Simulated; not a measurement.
# quartet GeCNClF at 6 levels

Wanted: a comparison of 6 runs (U-wB97X/cc-pVDZ, UHSE06/cc-pVDZ, USVWN5/cc-pVDZ, UB3LYP/6-31G*, RPA@PBE/cc-pVDZ, RPA@PBE0/cc-pVDZ) of quartet GeCNClF. 

The calculation is run with an electronic-structure code.

130 further runs of the same task are left out: 130 set aside as unsound or not needed.

### 1 The system as given

GeCNClF has 5 atoms, charge 0, and is taken as a quartet. As SMILES of the parent species, `N#[C][Ge]([F])[Cl]`. Geometry: relaxed at PBE0-D4/def2-TZVP. That shape belongs to the parent species and isn't relaxed for this state.

Bond lengths: N1–C2 1.153 Å, C2–Ge3 1.929 Å, Ge3–F4 1.725 Å, Ge3–Cl5 2.128 Å. Angles: N1–C2–Ge3 173.2°, C2–Ge3–F4 104.9°, C2–Ge3–Cl5 108.6°, F4–Ge3–Cl5 108.1°.

### 2 A single-point energy at U-wB97X/cc-pVDZ (run 1)

Contents of job.yaml:

```yaml
crystal:
  periodic: [false, false, false]
  atoms:
    - {symbol: "N", position_ang: [1.169800, -1.332900, 1.557000]}
    - {symbol: C, position_ang: [0.647700, -0.755000, 0.707300]}
    - {symbol: Ge, position_ang: [-0.063200, 0.127200, -0.853400]}
    - {symbol: F, position_ang: [-1.722100, -0.343000, -0.913400]}
    - {symbol: Cl, position_ang: [0.017500, 2.230100, -0.539000]}
basis:
  gaussian:
    orbitals: cc-pVDZ
magnetization:
  spin_polarized: true
  initial_magnetization: 3
hamiltonian:
  xc: {name: wB97X}
accuracy: high
output: {orbitals: {seedname: orbitals}}
```

The run is started by

```
$ dft run job.yaml --threads 1 --pin off --max-ram 3480MiB --events-out events.jsonl --progress --plain --runs-dir runs
```

Standard output:

```text
Warning: RAYON_NUM_THREADS=1 ignored (pool sized by the plan → 1); use --threads N
Functional definition: wB97X
  name "wB97X"
  parameter omega = 0.3/bohr
  parameter cx = 0.157706
  parameter cx1 = 0.726479
  parameter cx2 = 1.04760
  parameter cx3 = -5.70635
  parameter cx4 = 13.2794
  parameter css1 = -4.33879
  parameter css2 = 18.2308
  parameter css3 = -31.7430
  parameter css4 = 17.2901
  parameter cos1 = 2.37031
  parameter cos2 = -11.3995
  parameter cos3 = 6.58405
  parameter cos4 = -3.78132
  exchange = spin_sum(e_x_unif_sr(omega)*poly(b97_u_x, 1 - cx, cx1, cx2, cx3, cx4)) + cx*exact_x_sr(omega)
      + exact_x_lr(omega)
  correlation = spin_sum(e_c_pw_same_spin*poly(b97_u_same, 1, css1, css2, css3, css4))
      + integral(e_c_pw_opposite_spin*poly(b97_u_opposite, 1, cos1, cos2, cos3, cos4))
1863 factors; integrals over basis functions are off by at most 4.4e-9 eV
333 factors; integrals over basis functions are off by at most 1.5e-9 eV
mean field evaluation 1: about -74265.4806 eV, gradient 4.3e1 eV
mean field evaluation 2: about -74209.6349 eV, gradient 9.8e1 eV
mean field evaluation 4: about -74275.6681 eV, gradient 1.3e1 eV
mean field evaluation 8: about -74277.0245 eV, gradient 3.4e0 eV
mean field evaluation 16: about -74277.9685 eV, gradient 7.9e-1 eV
mean field evaluation 32: about -74278.0059 eV, gradient 2.0e-2 eV
mean field evaluation 64: about -74278.0068 eV, gradient 3.0e-6 eV
mean field evaluation 96: about -74277.8246 eV, gradient 1.8e0 eV
mean field -74278.00675530 eV, -2729.6664008162 hartree, gradient 8.7e-8 eV, S^2 3.759468; 6 other end points of the search recorded, 0 dependent functions left out
reference -74278.00675338 eV, -2729.6664007455 hartree; 37, 34 occupied and 50, 53 virtual orbitals, 1863 factors
Total energy: -74278.00675338 eV, -2729.6664007455 hartree
```

Wall time 2 min (1 thread of Intel Xeon 6975P-C (Granite Rapids), shared host); peak memory 0.97 GiB.

### 3 The energy at UHSE06/cc-pVDZ (run 2)

Contents of run.yaml:

```yaml
basis:
  gaussian:
    orbitals: cc-pVDZ
crystal:
  periodic: [false, false, false]
  atoms:
    - {symbol: "N", position_ang: [1.169800, -1.332900, 1.557000]}
    - {symbol: C, position_ang: [0.647700, -0.755000, 0.707300]}
    - {symbol: Ge, position_ang: [-0.063200, 0.127200, -0.853400]}
    - {symbol: F, position_ang: [-1.722100, -0.343000, -0.913400]}
    - {symbol: Cl, position_ang: [0.017500, 2.230100, -0.539000]}
magnetization:
  spin_polarized: true
  initial_magnetization: 3
hamiltonian:
  xc: {name: HSE06}
accuracy: high
output:
  orbitals: {seedname: orbitals}
```

The run is started by

```
$ dft run run.yaml --threads 1 --pin off --max-ram 3480MiB --events-out events.jsonl --progress --plain --runs-dir runs
```

Standard output:

```text
Warning: RAYON_NUM_THREADS=1 ignored (pool sized by the plan → 1); use --threads N
Functional definition: HSE06
  name "HSE06"
  parameter a = 0.25
  parameter omega = 0.11/bohr
  exchange = pbe_x - a*pbe_x_sr(omega) + a*exact_x_sr(omega)
  correlation = pbe_c
1863 factors; integrals over basis functions are off by at most 4.4e-9 eV
90 factors; integrals over basis functions are off by at most 2.0e-9 eV
mean field evaluation 1: about -74245.6057 eV, gradient 4.7e1 eV
mean field evaluation 2: about -74042.9812 eV, gradient 1.4e2 eV
mean field evaluation 4: about -74252.7137 eV, gradient 3.8e1 eV
mean field evaluation 8: about -74261.2229 eV, gradient 7.5e-1 eV
mean field evaluation 16: about -74261.3950 eV, gradient 5.2e-2 eV
mean field evaluation 32: about -74261.3982 eV, gradient 2.8e-8 eV
mean field -74261.39817558 eV, -2729.0560467688 hartree, gradient 3.9e-8 eV, S^2 3.757063; 4 other end points of the search recorded, 0 dependent functions left out
reference -74261.39817847 eV, -2729.0560468752 hartree; 37, 34 occupied and 50, 53 virtual orbitals, 1863 factors
Total energy: -74261.39817847 eV, -2729.0560468752 hartree
```

It took 21 s on 1 thread of Intel Xeon 6975P-C (Granite Rapids), shared host; peak memory 0.57 GiB.

Runs 3 to 5 aren't shown in full; the table further down has their settings and results.

### 4 The energy at RPA@PBE0/cc-pVDZ (run 6)

Contents of molecule.yaml:

```yaml
crystal:
  periodic: [false, false, false]
  atoms:
    - symbol: N
      position_ang: [1.169800, -1.332900, 1.557000]
    - symbol: C
      position_ang: [0.647700, -0.755000, 0.707300]
    - symbol: Ge
      position_ang: [-0.063200, 0.127200, -0.853400]
    - symbol: F
      position_ang: [-1.722100, -0.343000, -0.913400]
    - symbol: Cl
      position_ang: [0.017500, 2.230100, -0.539000]
basis:
  gaussian: {orbitals: cc-pVDZ}
magnetization: {spin_polarized: true, initial_magnetization: 3}
accuracy: high
correlation: {method: rpa, frozen_orbitals: {C: 1, Cl: 5, F: 1, Ge: 9, "N": 1}}
hamiltonian: {xc: pbe0}
```

The run is started by

```
$ dft run molecule.yaml --threads 1 --pin off --max-ram 3480MiB --events-out events.jsonl --progress --plain --runs-dir runs
```

Standard output:

```text
Warning: RAYON_NUM_THREADS=1 ignored (pool sized by the plan → 1); use --threads N
Functional definition: PBE0
  name "PBE0"
[... 1 set-up line as earlier in the session ...]
  parameter kappa = 0.804
  parameter beta = 0.06672455060314922
  exchange = (1 - a)*pbe_x(kappa = kappa, mu = beta*pi^2/3) + a*exact_x
  correlation = pbe_c(beta = beta)
1863 factors; integrals over basis functions are off by at most 4.4e-9 eV
mean field evaluation 1: about -74246.4587 eV, gradient 4.7e1 eV
mean field evaluation 2: about -74246.6634 eV, gradient 4.6e1 eV
mean field evaluation 4: about -74253.8996 eV, gradient 4.1e1 eV
mean field evaluation 8: about -74261.7476 eV, gradient 1.3e0 eV
mean field evaluation 16: about -74261.7955 eV, gradient 5.7e-2 eV
mean field evaluation 32: about -74261.8002 eV, gradient 1.9e-5 eV
mean field evaluation 64: about -74231.1425 eV, gradient 2.3e1 eV
mean field -74261.80016371 eV, -2729.0708195603 hartree, gradient 2.6e-8 eV, S^2 3.757176; 4 other end points of the search recorded, 0 dependent functions left out
17 core orbitals not correlated: weight in the atoms' cores, before any rotation towards them, 1.000 or more for the frozen orbitals, at most 0.000 for the correlated occupied ones
reference -74189.87369019 eV, -2726.4275704120 hartree; 20, 17 occupied and 50, 53 virtual orbitals, 1863 factors
Total energy: -74214.21678109 eV, -2727.3221625022 hartree
```

Wall time 26 s (1 thread of Intel Xeon 6975P-C (Granite Rapids), shared host); peak memory 0.74 GiB.

### 5 The series

| run | level | Cartesian functions | frozen core orbitals | energy (Eh) | HOMO energy (eV) | ⟨S²⟩ | wall time |
| --- | --- | --- | --- | --- | --- | --- | --- |
| 1 | U-wB97X/cc-pVDZ | no | – | -2729.666401 | -6.85 | 3.759 | 2 min |
| 2 | UHSE06/cc-pVDZ | no | – | -2729.056047 | -4.32 | 3.757 | 21 s |
| 3 | USVWN5/cc-pVDZ | no | – | -2723.627698 | -2.90 | 3.752 | 11 s |
| 4 | UB3LYP/6-31G* (Cartesian functions) | yes | – | -2729.458022 | -4.33 | 3.756 | 24 s |
| 5 | RPA@PBE/cc-pVDZ | no | 17 | -2727.397300 | – | 3.754 | 29 s |
| 6 | RPA@PBE0/cc-pVDZ | no | 17 | -2727.322163 | – | 3.757 | 26 s |

### 6 What came out

| quantity | value |
| --- | --- |
| run 6: total energy | -2727.32216 Eh |
| run 6: RPA correlation energy (valence) | -894.6 mEh |
| run 6: ⟨S²⟩ of the reference determinant | 3.757 |

What this shows: Totals of different functionals can't be ranked against each other. All runs together took 3.8 min, the longest 2 min.
